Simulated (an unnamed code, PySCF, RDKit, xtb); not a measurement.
**C4H8F2Ge: ranking a sample of isomers**

A sample of isomers of C4H8F2Ge is drawn. Aim: find which of them has the lowest free energy at 298.15 K, then its properties. The sample is small against all isomers, and the most stable one of this formula need not be in it.

Plan: many cheap relaxations first (GFN2-xTB), then density-functional screening, relaxation at PBE-D3(BJ)/def2-SVP, vibrations (at GFN2-xTB) and a final energy. The numbers are computed, not measured.

**1. Possible bonding patterns**

Isomers were taken from a list of plausible structures; this is a sample, not all of them. That gives 14 candidates.

Candidates are built by distance geometry, with a force field where one applies, in up to four conformers (letters a to d).

**2. First filter: tight binding**

All 31 starts are relaxed the same way. One of them, c933a (taken from a list of plausible isomers, embedded by distance geometry and UFF), in full:

start.xyz reads:

```xyz
15
c933a
C     -0.615391     2.982330     1.060175
C     -0.009841     2.021108     0.069896
C     -0.580481     0.877971    -0.271028
C     -1.959699     0.483017     0.238708
F      1.228114     2.323484    -0.420326
F     -2.882884     1.334066    -0.284082
Ge     0.296502    -0.348056    -1.550860
H     -1.582484     3.424726     0.597336
H     -0.808493     2.516266     2.020130
H      0.058052     3.845395     1.187135
H      1.666914    -0.797143    -0.872049
H     -0.556362    -1.594114    -1.771927
H      0.639593     0.433650    -2.850628
H     -2.182997    -0.537776    -0.102647
H     -1.956519     0.473554     1.327324
```

Launch:

```bash
$ xtb start.xyz --gfn 2 --opt
```

Standard output, shortened:

```text
* xtb version 6.7.1
[...]
          :  # basis functions                  42          :
[...]
          :  # electrons                        42          :
[...]
          :  Hamiltonian                  GFN2-xTB          :
[...]
          :  net charge                          0          :
          :  unpaired electrons                  0          :
[...]
   *** convergence criteria satisfied after 12 iterations ***
[...]
   *** GEOMETRY OPTIMIZATION CONVERGED AFTER 50 ITERATIONS ***
[...]
   *** convergence criteria satisfied after 3 iterations ***
[...]
         ::                     SUMMARY                     ::
         :::::::::::::::::::::::::::::::::::::::::::::::::::::
         :: total energy             -24.005275729879 Eh    ::
         :: gradient norm              0.000285794075 Eh/a0 ::
         :: HOMO-LUMO gap              4.659518688772 eV    ::
         ::.................................................::
         :: SCC energy               -24.218645695473 Eh    ::
         :: -> isotropic ES            0.023289120216 Eh    ::
         :: -> anisotropic ES          0.000706184451 Eh    ::
         :: -> anisotropic XC         -0.001202319850 Eh    ::
         :: -> dispersion             -0.009582432831 Eh    ::
         :: repulsion energy           0.213369965593 Eh    ::
         :: add. restraining           0.000000000000 Eh    ::
         :: total charge              -0.000000000000 e     ::
         :::::::::::::::::::::::::::::::::::::::::::::::::::::
[...]
        21        2.0000           -0.4071458             -11.0790 (HOMO)
        22                         -0.2359117              -6.4195 (LUMO)
[...]
          | TOTAL ENERGY              -24.005275729879 Eh   |
          | GRADIENT NORM               0.000285794075 Eh/α |
          | HOMO-LUMO GAP               4.659518688772 eV   |
           -------------------------------------------------
[...]
```

**3. What the search left**

31 of the 31 relaxations converged; 1 ended on a minimum already found. 30 distinct structures remain, the lowest 22 here:

| label | start | SMILES after | spin | energy (kcal/mol) |
| --- | --- | --- | --- | --- |
| c710b | drawn | CC/C=[CH]\[GeH]([F])[F] | singlet | 0.0 |
| c710c | drawn | CC/C=[CH]\[GeH]([F])[F] | singlet | 0.2 |
| c710a | drawn | CC/C=[CH]\[GeH]([F])[F] | singlet | 1.1 |
| c542c | drawn | CC/C(F)=[CH]\[GeH2][F] | singlet | 26.6 |
| c542b | drawn | CC/C(F)=[CH]\[GeH2][F] | singlet | 26.6 |
| c542a | drawn | CC/C(F)=[CH]\[GeH2][F] | singlet | 27.3 |
| c848c | drawn | CC/C=[C](/F)[GeH2][F] | singlet | 28.7 |
| c848b | drawn | CC/C=[C](/F)[GeH2][F] | singlet | 28.7 |
| c848a | drawn | CC/C=[C](/F)[GeH2][F] | singlet | 30.9 |
| c311a | drawn | F[C@@H]1[CH2][GeH2][C@H](F)C1 | singlet | 43.4 |
| c325a | drawn | F[C@@H]1C[CH2][GeH2][C@@H]1F | singlet | 45.5 |
| c395a | drawn | F[C@@H]1CC[C@@H](F)[GeH2]1 | singlet | 46.9 |
| c793b | drawn | FC(F)[C@@H]1C[CH2][GeH2]1 | singlet | 56.7 |
| c933a | drawn | C/C(F)=[C](/[GeH3])CF | singlet | 56.8 |
| c793a | drawn | FC(F)[C@@H]1C[CH2][GeH2]1 | singlet | 57.6 |
| c766b | drawn | FC[C@@H]1C[C@H](F)[GeH2]1 | singlet | 60.6 |
| c582a | drawn | [CH3][Ge@@H]1[CH2][C@@H](F)[C@@H]1F | singlet | 61.7 |
| c766a | drawn | FC[C@@H]1C[C@H](F)[GeH2]1 | singlet | 62.5 |
| c712c | drawn | [CH3][GeH2][CH2]C=C(F)F | singlet | 63.1 |
| c712a | drawn | [CH3][GeH2][CH2]C=C(F)F | singlet | 63.5 |
| c712b | drawn | [CH3][GeH2][CH2]C=C(F)F | singlet | 63.6 |
| c400a | drawn | F[CH2][GeH2][C]1(F)CC1 | singlet | 66.4 |

**4. Screening with a density functional**

A choice of the minima (the low ones first, few conformers of a pattern, up to a cap) and the lowest that fell apart get a single point at r2SCAN-D4/def2-SVP on the tight-binding geometry, and one at HF/STO-3G for comparison. The lowest singlets are also tried as triplets at the same geometry (label ending in t). Within 30 kcal/mol but not screened, among others: c710a, c542a. The first, c710b:

input.yaml reads:

```yaml
basis:
  gaussian:
    orbitals: def2-SVP
crystal:
  periodic: [false, false, false]
  atoms:
    - {symbol: C, position_ang: [-1.323714, 0.098269, -0.689435]}
    - {symbol: C, position_ang: [-0.466204, -0.375472, 0.484412]}
    - {symbol: C, position_ang: [0.906821, -0.730244, 0.026927]}
    - {symbol: C, position_ang: [1.411920, -1.954591, -0.000705]}
    - {symbol: F, position_ang: [0.507071, -3.641084, 2.356658]}
    - {symbol: F, position_ang: [1.574420, -4.899034, 0.224882]}
    - {symbol: Ge, position_ang: [0.507682, -3.579610, 0.608977]}
    - {symbol: H, position_ang: [-0.874712, 0.968147, -1.164037]}
    - {symbol: H, position_ang: [-1.415509, -0.691767, -1.432269]}
    - {symbol: H, position_ang: [-2.318524, 0.368042, -0.344752]}
    - {symbol: H, position_ang: [-0.930310, -1.246870, 0.957384]}
    - {symbol: H, position_ang: [-0.400510, 0.423971, 1.226250]}
    - {symbol: H, position_ang: [1.507471, 0.100090, -0.329520]}
    - {symbol: H, position_ang: [2.414579, -2.132974, -0.367064]}
    - {symbol: H, position_ang: [-0.859008, -4.110318, 0.261675]}
hamiltonian:
  xc: {name: r2SCAN}
  dispersion: d4
scf:
  lower_state_search: off
```

Launch:

```bash
$ dft run input.yaml --threads 4 --pin off --max-ram 7830MiB --events-out events.jsonl --progress --plain --runs-dir runs
```

Standard output, shortened:

```text
Warning: RAYON_NUM_THREADS=4 ignored (pool sized by the plan → 4); use --threads N
Functional definition: r2SCAN
  name "r2SCAN"
[...]
1743 factors; their error is unknown
[...]
mean field -66212.39013915 eV, -2433.2604572436 hartree, gradient 2.5e-6 eV, S^2 0.000000; 0 other end points of the search recorded, 0 dependent functions left out
reference -66212.39015072 eV, -2433.2604576688 hartree; 41, 41 occupied and 115, 115 virtual orbitals, 1743 factors
Total energy: -66212.47753355 eV, -2433.2636689286 hartree
Checks for a lower state left out: stability, starts, cluster_reference, orbital_swaps, neighbouring_geometries, increment
```

Wall time 2.4 s (4 threads of Arm Neoverse V1, shared host); peak memory 0.22 GiB.

Relative energies in kcal/mol, each column from its lowest structure that stays in one piece:

| label | SMILES | spin | GFN2-xTB | HF/STO-3G | r2SCAN-D4/def2-SVP |
| --- | --- | --- | --- | --- | --- |
| c710c | CC/C=[CH]\[GeH]([F])[F] | singlet | 0.2 | 0.0 | 0.0 |
| c710b | CC/C=[CH]\[GeH]([F])[F] | singlet | 0.0 | 1.2 | 1.0 |
| c542c | CC/C(F)=[CH]\[GeH2][F] | singlet | 26.6 | 1.9 | 25.6 |
| c542b | CC/C(F)=[CH]\[GeH2][F] | singlet | 26.6 | 2.0 | 26.3 |
| c848c | CC/C=[C](/F)[GeH2][F] | singlet | 28.7 | 7.3 | 34.4 |
| c848b | CC/C=[C](/F)[GeH2][F] | singlet | 28.7 | 7.1 | 34.8 |
| c710ct | CC/C=[CH]\[GeH]([F])[F] | triplet | – | – | 92.2 |
| c542ct | CC/C(F)=[CH]\[GeH2][F] | triplet | – | – | 119.3 |

**5. Third filter: density-functional geometries**

3 candidates are relaxed at PBE-D3(BJ)/def2-SVP (chosen among the lowest in one piece, one conformer a pattern). The first, c710c:

input.yaml reads:

```yaml
crystal:
  periodic: [false, false, false]
  atoms:
    - {symbol: C, position_ang: [0.897975, 2.619278, 0.093337]}
    - {symbol: C, position_ang: [-0.119341, 1.949574, -0.831944]}
    - {symbol: C, position_ang: [-1.472146, 1.959138, -0.210375]}
    - {symbol: C, position_ang: [-2.121206, 0.888547, 0.227828]}
    - {symbol: F, position_ang: [-1.107176, -1.431626, -1.517315]}
    - {symbol: F, position_ang: [0.121146, -1.123464, 0.836908]}
    - {symbol: Ge, position_ang: [-1.466504, -0.955423, 0.127084]}
    - {symbol: H, position_ang: [0.973757, 2.063681, 1.025289]}
    - {symbol: H, position_ang: [1.876686, 2.637774, -0.377981]}
    - {symbol: H, position_ang: [0.601203, 3.641497, 0.318994]}
    - {symbol: H, position_ang: [0.189741, 0.919518, -1.029437]}
    - {symbol: H, position_ang: [-0.156712, 2.491927, -1.780004]}
    - {symbol: H, position_ang: [-1.923367, 2.939539, -0.089444]}
    - {symbol: H, position_ang: [-3.094055, 0.991048, 0.687697]}
    - {symbol: H, position_ang: [-2.231973, -2.126460, 0.680377]}
basis:
  gaussian:
    orbitals: def2-SVP
hamiltonian:
  xc: {name: PBE}
  dispersion: d3bj
scf:
  lower_state_search: "off"
relax:
  f_tol: 0.006
```

Launch:

```bash
$ dft run input.yaml --threads 4 --pin off --max-ram 7830MiB --events-out events.jsonl --progress --plain --runs-dir runs
```

Standard output, shortened:

```text
Warning: RAYON_NUM_THREADS=4 ignored (pool sized by the plan → 4); use --threads N
[...]
Functional definition: PBE
  name "PBE"
[...]
1743 factors; their error is unknown
[...]
mean field -66197.79503589 eV, -2432.7240970919 hartree, gradient 3.5e-6 eV, S^2 0.000000; 0 other end points of the search recorded, 0 dependent functions left out
[...]
reference -66197.79507521 eV, -2432.7240985369 hartree; 41, 41 occupied and 115, 115 virtual orbitals, 1743 factors
[...]
Atom 11 at    -0.220951     2.747136    -1.767450 Å, force    -0.000463     0.000362    -0.000409 eV/Å
Atom 12 at    -2.072737     2.954351    -0.177268 Å, force    -0.000152    -0.000252    -0.000202 eV/Å
Atom 13 at    -3.151427     0.973355     0.713240 Å, force     0.000578     0.000919     0.000628 eV/Å
Atom 14 at    -2.193570    -2.073747     0.673205 Å, force     0.000036    -0.000311    -0.000229 eV/Å
Dipole moment:    -0.402903     0.384560     0.069907 e Å
Checks for a lower state left out: stability, starts, cluster_reference, orbital_swaps, neighbouring_geometries, increment
```

Run time: 20 s. Hardware: 4 threads of Arm Neoverse V1, shared host; peak memory 0.22 GiB.

Energy change by step (eV): 0.0000, -0.1461, -0.1590, -0.1630, -0.1687, -0.1728, -0.1760, -0.1784, -0.1783, -0.1786, -0.1786, -0.1787.

After the run. Bond lengths: C1–C2 1.540 Å, C2–C3 1.504 Å, C3–C4 1.352 Å, C4–Ge7 1.929 Å, F5–Ge7 1.760 Å, F6–Ge7 1.761 Å, C1–H8 1.108 Å, C1–H9 1.108 Å, C1–H10 1.109 Å, C2–H11 1.110 Å, C2–H12 1.111 Å, C3–H13 1.108 Å, C4–H14 1.103 Å, Ge7–H15 1.545 Å. Some angles: C1–C2–C3 111.9°, C2–C3–C4 126.0°, C3–C4–Ge7 122.8°, C4–Ge7–F5 110.9°, C4–Ge7–F6 109.2°, F5–Ge7–F6 102.5°, C1–C2–H11 109.8°, C1–C2–H12 109.6°, C3–C2–H11 109.8°, C3–C2–H12 108.9°.

**6. After refinement**

| label | spin | r2SCAN-D4/def2-SVP (kcal/mol) | PBE-D3(BJ)/def2-SVP, relaxed (kcal/mol) | time |
| --- | --- | --- | --- | --- |
| c710c | singlet | 0.0 | 0.0 | 20 s |
| c542c | singlet | 25.6 | 25.0 | 20 s |
| c848c | singlet | 34.4 | 32.4 | 20 s |

c710c: Bond lengths: C1–C2 1.540 Å, C2–C3 1.504 Å, C3–C4 1.352 Å, C4–Ge7 1.929 Å, F5–Ge7 1.760 Å, F6–Ge7 1.761 Å, C1–H8 1.108 Å, C1–H9 1.108 Å, C1–H10 1.109 Å, C2–H11 1.110 Å, C2–H12 1.111 Å, C3–H13 1.108 Å, C4–H14 1.103 Å, Ge7–H15 1.545 Å. Some angles: C1–C2–C3 111.9°, C2–C3–C4 126.0°, C3–C4–Ge7 122.8°, C4–Ge7–F5 110.9°, C4–Ge7–F6 109.2°, F5–Ge7–F6 102.5°, C1–C2–H11 109.8°, C1–C2–H12 109.6°, C3–C2–H11 109.8°, C3–C2–H12 108.9°.

c542c: Bond lengths: C1–C2 1.538 Å, C2–C3 1.499 Å, C3–C4 1.350 Å, C3–F5 1.353 Å, C4–Ge7 1.927 Å, F6–Ge7 1.776 Å, C1–H8 1.107 Å, C1–H9 1.108 Å, C1–H10 1.108 Å, C2–H11 1.111 Å, C2–H12 1.109 Å, C4–H13 1.102 Å, Ge7–H14 1.551 Å, Ge7–H15 1.548 Å. Some angles: C1–C2–C3 112.3°, C2–C3–C4 128.4°, C2–C3–F5 112.1°, C4–C3–F5 119.4°, C3–C4–Ge7 122.1°, C4–Ge7–F6 107.2°, C1–C2–H11 110.5°, C1–C2–H12 110.0°, C3–C2–H11 107.7°, C3–C2–H12 109.3°.

c848c: Bond lengths: C1–C2 1.538 Å, C2–C3 1.504 Å, C3–C4 1.347 Å, C4–F5 1.359 Å, C4–Ge7 1.961 Å, F6–Ge7 1.772 Å, C1–H8 1.108 Å, C1–H9 1.109 Å, C1–H10 1.109 Å, C2–H11 1.112 Å, C2–H12 1.111 Å, C3–H13 1.106 Å, Ge7–H14 1.547 Å, Ge7–H15 1.549 Å. Some angles: C1–C2–C3 112.8°, C2–C3–C4 124.3°, C3–C4–F5 120.5°, C3–C4–Ge7 125.6°, F5–C4–Ge7 113.9°, C4–Ge7–F6 106.4°, C1–C2–H11 109.1°, C1–C2–H12 109.9°, C3–C2–H11 110.2°, C3–C2–H12 108.7°.

**7. Harmonic analysis of the finalists**

The lowest few in one piece go on as finalists. In this search the thermal terms come from GFN2-xTB at its own nearest minimum. The first, c710c:

start.xyz reads:

```xyz
15
c710c
C      0.901816     2.403852     0.069713
C     -0.201505     2.015531    -0.931652
C     -1.558616     1.978973    -0.284770
C     -2.168044     0.883426     0.220787
F     -0.702762    -1.248313    -1.377882
F      0.098843    -0.827866     1.214456
Ge    -1.349300    -0.863694     0.213533
H      0.993253     1.626617     0.853910
H      1.880068     2.495607    -0.442942
H      0.684949     3.373005     0.563988
H      0.028013     1.026313    -1.379853
H     -0.220951     2.747136    -1.767450
H     -2.072737     2.954351    -0.177268
H     -3.151427     0.973355     0.713240
H     -2.193570    -2.073747     0.673205
```

Launch:

```bash
$ xtb start.xyz --gfn 2 --ohess tight
```

Standard output, shortened:

```text
[...]
         ::                     SUMMARY                     ::
         :::::::::::::::::::::::::::::::::::::::::::::::::::::
         :: total energy             -24.095373922650 Eh    ::
         :: gradient norm              0.000499431602 Eh/a0 ::
         :: HOMO-LUMO gap              4.785415454846 eV    ::
         ::.................................................::
         :: SCC energy               -24.315962532927 Eh    ::
         :: -> isotropic ES            0.019986139601 Eh    ::
         :: -> anisotropic ES         -0.000245749274 Eh    ::
         :: -> anisotropic XC          0.007197390017 Eh    ::
         :: -> dispersion             -0.009561277895 Eh    ::
         :: repulsion energy           0.220588610277 Eh    ::
         :: add. restraining           0.000000000000 Eh    ::
         :: total charge               0.000000000000 e     ::
         :::::::::::::::::::::::::::::::::::::::::::::::::::::
[...]
          | TOTAL ENERGY              -24.095373922650 Eh   |
          | TOTAL ENTHALPY            -23.977260054971 Eh   |
          | TOTAL FREE ENERGY         -24.024218458052 Eh   |
          | GRADIENT NORM               0.000499417135 Eh/α |
[...]
```

**8. Zero-point energy and free-energy terms**

As xtb prints them, at 298.15 K, with its own treatment of low modes:

| label | SMILES | spin | lowest mode (cm⁻¹) | zero-point (kcal/mol) | G − E (kcal/mol) |
| --- | --- | --- | --- | --- | --- |
| c710c | CC/C=[CH]\[GeH]([F])[F] | singlet | 31 | 67.2 | 44.7 |
| c542c | CC/C(F)=[CH]\[GeH2][F] | singlet | 40 | 66.0 | 43.7 |
| c848c | CC/C=[C](/F)[GeH2][F] | singlet | 39 | 65.8 | 43.5 |

**9. Last filter: a higher level**

Single points at CCSD(T)/def2-SVP + MP2/def2-TZVPP - MP2/def2-SVP on the refined geometries decide the order.

c710c, CCSD(T)/def2-SVP:

input.yaml reads:

```yaml
crystal:
  periodic: [false, false, false]
  atoms:
    - symbol: C
      position_ang: [0.901816, 2.403852, 0.069713]
    - symbol: C
      position_ang: [-0.201505, 2.015531, -0.931652]
    - symbol: C
      position_ang: [-1.558616, 1.978973, -0.284770]
    - symbol: C
      position_ang: [-2.168044, 0.883426, 0.220787]
    - symbol: F
      position_ang: [-0.702762, -1.248313, -1.377882]
    - symbol: F
      position_ang: [0.098843, -0.827866, 1.214456]
    - symbol: Ge
      position_ang: [-1.349300, -0.863694, 0.213533]
    - symbol: H
      position_ang: [0.993253, 1.626617, 0.853910]
    - symbol: H
      position_ang: [1.880068, 2.495607, -0.442942]
    - symbol: H
      position_ang: [0.684949, 3.373005, 0.563988]
    - symbol: H
      position_ang: [0.028013, 1.026313, -1.379853]
    - symbol: H
      position_ang: [-0.220951, 2.747136, -1.767450]
    - symbol: H
      position_ang: [-2.072737, 2.954351, -0.177268]
    - symbol: H
      position_ang: [-3.151427, 0.973355, 0.713240]
    - symbol: H
      position_ang: [-2.193570, -2.073747, 0.673205]
basis:
  gaussian: {orbitals: def2-SVP}
total_charge: 0
correlation: {method: ccsd_t, frozen_orbitals: {H: 0, Ge: 9, F: 1, C: 1}}
```

Launch:

```bash
$ dft run input.yaml --threads 4 --pin off --max-ram 7830MiB --events-out events.jsonl --progress --plain --runs-dir runs
```

Standard output, shortened:

```text
Warning: RAYON_NUM_THREADS=4 ignored (pool sized by the plan → 4); use --threads N
Functional definition: HF
  name "HF"
[...]
1571 factors; integrals over basis functions are off by at most 1.2e-3 eV
[...]
mean field -66120.80901406 eV, -2429.8949129726 hartree, gradient 1.0e-6 eV, S^2 0.000000; 0 other end points of the search recorded, 0 dependent functions left out
15 core orbitals not correlated: weight in the atoms' cores, before any rotation towards them, 1.000 or more for the frozen orbitals, at most 0.000 for the correlated occupied ones
reference -66120.80901406 eV, -2429.8949129726 hartree; 26, 26 occupied and 115, 115 virtual orbitals, 1571 factors
second order -31.36522251 eV of doubles, -0.00000000 eV of singles
cycle   1  -31.64988777 eV  change   -2.8e-1 eV  update   1.3e-1
[...]
cycle   9  -32.66572853 eV  change   -1.7e-5 eV  update   4.2e-5
perturbative correction -0.91782946 eV, -0.0337296106 hartree
Total energy: -66154.39257206 eV, -2431.1290859652 hartree
```

Run time: 68 s. Hardware: 4 threads of Arm Neoverse V1, shared host; peak memory 1.7 GiB.

**10. c710c at MP2/def2-TZVPP**

input.yaml reads:

```yaml
crystal:
  periodic: [false, false, false]
  atoms:
    - {symbol: C, position_ang: [0.901816, 2.403852, 0.069713]}
    - {symbol: C, position_ang: [-0.201505, 2.015531, -0.931652]}
    - {symbol: C, position_ang: [-1.558616, 1.978973, -0.284770]}
    - {symbol: C, position_ang: [-2.168044, 0.883426, 0.220787]}
    - {symbol: F, position_ang: [-0.702762, -1.248313, -1.377882]}
    - {symbol: F, position_ang: [0.098843, -0.827866, 1.214456]}
    - {symbol: Ge, position_ang: [-1.349300, -0.863694, 0.213533]}
    - {symbol: H, position_ang: [0.993253, 1.626617, 0.853910]}
    - {symbol: H, position_ang: [1.880068, 2.495607, -0.442942]}
    - {symbol: H, position_ang: [0.684949, 3.373005, 0.563988]}
    - {symbol: H, position_ang: [0.028013, 1.026313, -1.379853]}
    - {symbol: H, position_ang: [-0.220951, 2.747136, -1.767450]}
    - {symbol: H, position_ang: [-2.072737, 2.954351, -0.177268]}
    - {symbol: H, position_ang: [-3.151427, 0.973355, 0.713240]}
    - {symbol: H, position_ang: [-2.193570, -2.073747, 0.673205]}
basis:
  gaussian:
    orbitals: def2-TZVPP
correlation:
  method: mp2
  frozen_orbitals: {H: 0, Ge: 9, F: 1, C: 1}
```

Launch:

```bash
$ dft run input.yaml --threads 4 --pin off --max-ram 7830MiB --events-out events.jsonl --progress --plain --runs-dir runs
```

Standard output, shortened:

```text
Warning: RAYON_NUM_THREADS=4 ignored (pool sized by the plan → 4); use --threads N
[... 2 set-up lines as earlier in the session ...]
[...]
2108 factors; integrals over basis functions are off by at most 9.6e-4 eV
[...]
mean field -66139.64473999 eV, -2430.5871131331 hartree, gradient 6.2e-6 eV, S^2 0.000000; 0 other end points of the search recorded, 0 dependent functions left out
15 core orbitals not correlated: weight in the atoms' cores, before any rotation towards them, 1.000 or more for the frozen orbitals, at most 0.000 for the correlated occupied ones
reference -66139.64473999 eV, -2430.5871131331 hartree; 26, 26 occupied and 305, 305 virtual orbitals, 2108 factors
second order -38.79042992 eV of doubles, -0.00000000 eV of singles
Total energy: -66178.43516991 eV, -2432.0126351398 hartree
```

Wall time 12 s (4 threads of Arm Neoverse V1, shared host); peak memory 1.3 GiB.

(Continued in part 2 of 2.)
